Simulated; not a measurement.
# SiN2H5OF (SMILES N[Si](N)(O)F) at RPA@PBE/cc-pVDZ

What is the energy change on altering one bond length of SiN2H5OF at RPA@PBE/cc-pVDZ? 

The calculation is run with an electronic-structure code.

122 further runs of the same task are left out: 122 set aside as unsound or not needed. Runs told in other sessions of the task aren't counted.

**1. Starting point**

SiN2H5OF has 10 atoms, charge 0, and is taken as a singlet. As SMILES, `N[Si](N)(O)F`. Geometry: relaxed at PBE0-D4/def2-TZVP. This is one conformer, not always the lowest.

Bond lengths: N1–Si2 1.685 Å, Si2–N3 1.695 Å, Si2–O4 1.637 Å, Si2–F5 1.605 Å, N1–H6 1.004 Å, N1–H7 1.005 Å, N3–H8 1.005 Å, N3–H9 1.005 Å, O4–H10 0.958 Å. Some angles: N1–Si2–N3 109.0°, N1–Si2–O4 103.8°, N1–Si2–F5 116.8°, N3–Si2–O4 119.6°, N3–Si2–F5 102.6°, O4–Si2–F5 105.7°, Si2–N1–H6 122.0°, Si2–N1–H7 121.9°, Si2–N3–H8 121.3°, Si2–N3–H9 121.7°.

**2. A single-point energy at RPA@PBE/cc-pVDZ**

Input file molecule.yaml:

```yaml
crystal:
  periodic: [false, false, false]
  atoms:
    - symbol: "N"
      position_ang: [-0.415800, 1.495400, -0.024800]
    - symbol: Si
      position_ang: [0.063400, -0.096400, -0.298300]
    - symbol: N
      position_ang: [-0.488700, -1.065100, 0.977800]
    - symbol: O
      position_ang: [1.671000, 0.022600, -0.585100]
    - symbol: F
      position_ang: [-0.553900, -0.827100, -1.586600]
    - symbol: H
      position_ang: [-1.328300, 1.723100, 0.327300]
    - symbol: H
      position_ang: [0.046600, 2.272000, -0.464100]
    - symbol: H
      position_ang: [-0.741200, -2.027100, 0.831100]
    - symbol: H
      position_ang: [-0.238900, -0.873700, 1.932500]
    - symbol: H
      position_ang: [2.068800, -0.674900, -1.106900]
basis:
  gaussian:
    orbitals: cc-pVDZ
accuracy: high
correlation:
  method: rpa
  frozen_orbitals: {F: 1, H: 0, "N": 1, O: 1, Si: 5}
hamiltonian:
  xc: {name: PBE}
```

Launch:

```bash
$ dft run molecule.yaml --threads 1 --pin off --max-ram 3480MiB --events-out events.jsonl --progress --plain --runs-dir runs
```

Output:

```text
Warning: RAYON_NUM_THREADS=1 ignored (pool sized by the plan → 1); use --threads N
Functional definition: PBE
  name "PBE"
  parameter kappa = 0.804
  parameter beta = 0.06672455060314922
  exchange = pbe_x(kappa = kappa, mu = beta*pi^2/3)
  correlation = pbe_c(beta = beta)
2290 factors; integrals over basis functions are off by at most 3.9e-9 eV
mean field evaluation 1: about -15676.8803 eV, gradient 9.9e1 eV
mean field evaluation 2: about -15676.8740 eV, gradient 9.9e1 eV
mean field evaluation 4: about -15694.4147 eV, gradient 1.6e1 eV
mean field evaluation 8: about -15694.8773 eV, gradient 5.0e-1 eV
mean field evaluation 16: about -15694.8778 eV, gradient 1.2e-5 eV
mean field -15694.87777043 eV, -576.7761196929 hartree, gradient 8.2e-8 eV, S^2 0.000000; 0 other end points of the search recorded, 0 dependent functions left out
9 core orbitals not correlated: weight in the atoms' cores, before any rotation towards them, 1.000 or more for the frozen orbitals, at most 0.000 for the correlated occupied ones
reference -15651.76671339 eV, -575.1918175684 hartree; 16, 16 occupied and 74, 74 virtual orbitals, 2290 factors
Total energy: -15684.96789698 eV, -576.4119385609 hartree
```

Wall time 16 s (1 thread of Arm Neoverse V2, shared host); peak memory 0.41 GiB.

**3. The distorted shape at the same level**

Input file input.yaml:

```yaml
crystal:
  periodic: [false, false, false]
  atoms:
    - {symbol: "N", position_ang: [-0.893180, 2.332434, 0.601386]}
    - {symbol: Si, position_ang: [-0.413980, 0.740634, 0.327886]}
    - {symbol: "N", position_ang: [-0.966080, -0.228066, 1.603986]}
    - {symbol: O, position_ang: [1.193620, 0.859634, 0.041086]}
    - {symbol: F, position_ang: [-1.031280, 0.009934, -0.960414]}
    - {symbol: H, position_ang: [-1.805680, 2.560134, 0.953486]}
    - {symbol: H, position_ang: [-0.430780, 3.109034, 0.162086]}
    - {symbol: H, position_ang: [-1.218580, -1.190066, 1.457286]}
    - {symbol: H, position_ang: [-0.716280, -0.036666, 2.558686]}
    - {symbol: H, position_ang: [2.068800, -0.674900, -1.106900]}
basis:
  gaussian: {orbitals: cc-pVDZ}
hamiltonian: {xc: {name: PBE}}
correlation: {method: rpa, frozen_orbitals: {F: 1, H: 0, "N": 1, O: 1, Si: 5}}
accuracy: high
```

Launch:

```bash
$ dft run input.yaml --threads 1 --pin off --max-ram 3480MiB --events-out events.jsonl --progress --plain --runs-dir runs
```

Output, cut to the lines that bear on the results:

```text
Warning: RAYON_NUM_THREADS=1 ignored (pool sized by the plan → 1); use --threads N
Functional definition: PBE
  name "PBE"
[...]
2289 factors; integrals over basis functions are off by at most 3.8e-9 eV
[...]
mean field -15689.99504658 eV, -576.5966829010 hartree, gradient 3.9e-8 eV, S^2 0.000000; 4 other end points of the search recorded, 0 dependent functions left out; unrestricted orbitals would lower it
[...]
unrestricted determinant -15649.03771317 eV, -575.0915286601 hartree, S^2 0.9422
9 core orbitals not correlated: weight in the atoms' cores, before any rotation towards them, 1.000 or more for the frozen orbitals, at most 0.000 for the correlated occupied ones
reference -15644.27344215 eV, -574.9164449297 hartree; 16, 16 occupied and 74, 74 virtual orbitals, 2289 factors
Total energy: -15680.13176865 eV, -576.2342141227 hartree
```

Run time: 30 s. Hardware: 1 thread of Arm Neoverse V2, shared host; peak memory 0.53 GiB.

**4. Outcome**

At RPA@PBE/cc-pVDZ, 9 core orbitals frozen:

| quantity | value |
| --- | --- |
| first shape: total energy | -576.41194 Eh |
| first shape: RPA correlation energy (valence) | -1220.1 mEh |
| distorted shape: total energy | -576.23421 Eh |
| distorted shape: RPA correlation energy (valence) | -1317.8 mEh |
| energy change with the O4–H10 bond stretched from 0.958 to 2.107 Å | 4.836 eV |

What this shows: One bond (distorted shape) is far stretched, which a spin-restricted single reference describes badly; a broken-symmetry solution may lie lower. With the O4–H10 bond stretched from 0.958 to 2.107 Å the energy rises by 4.84 eV (112 kcal/mol). The first shape isn't relaxed at this level, so the change isn't measured from a minimum. A restricted reference can't describe the breaking bond well at this length. The restricted solution (distorted shape) is unstable to spin breaking: an unrestricted one lies lower.
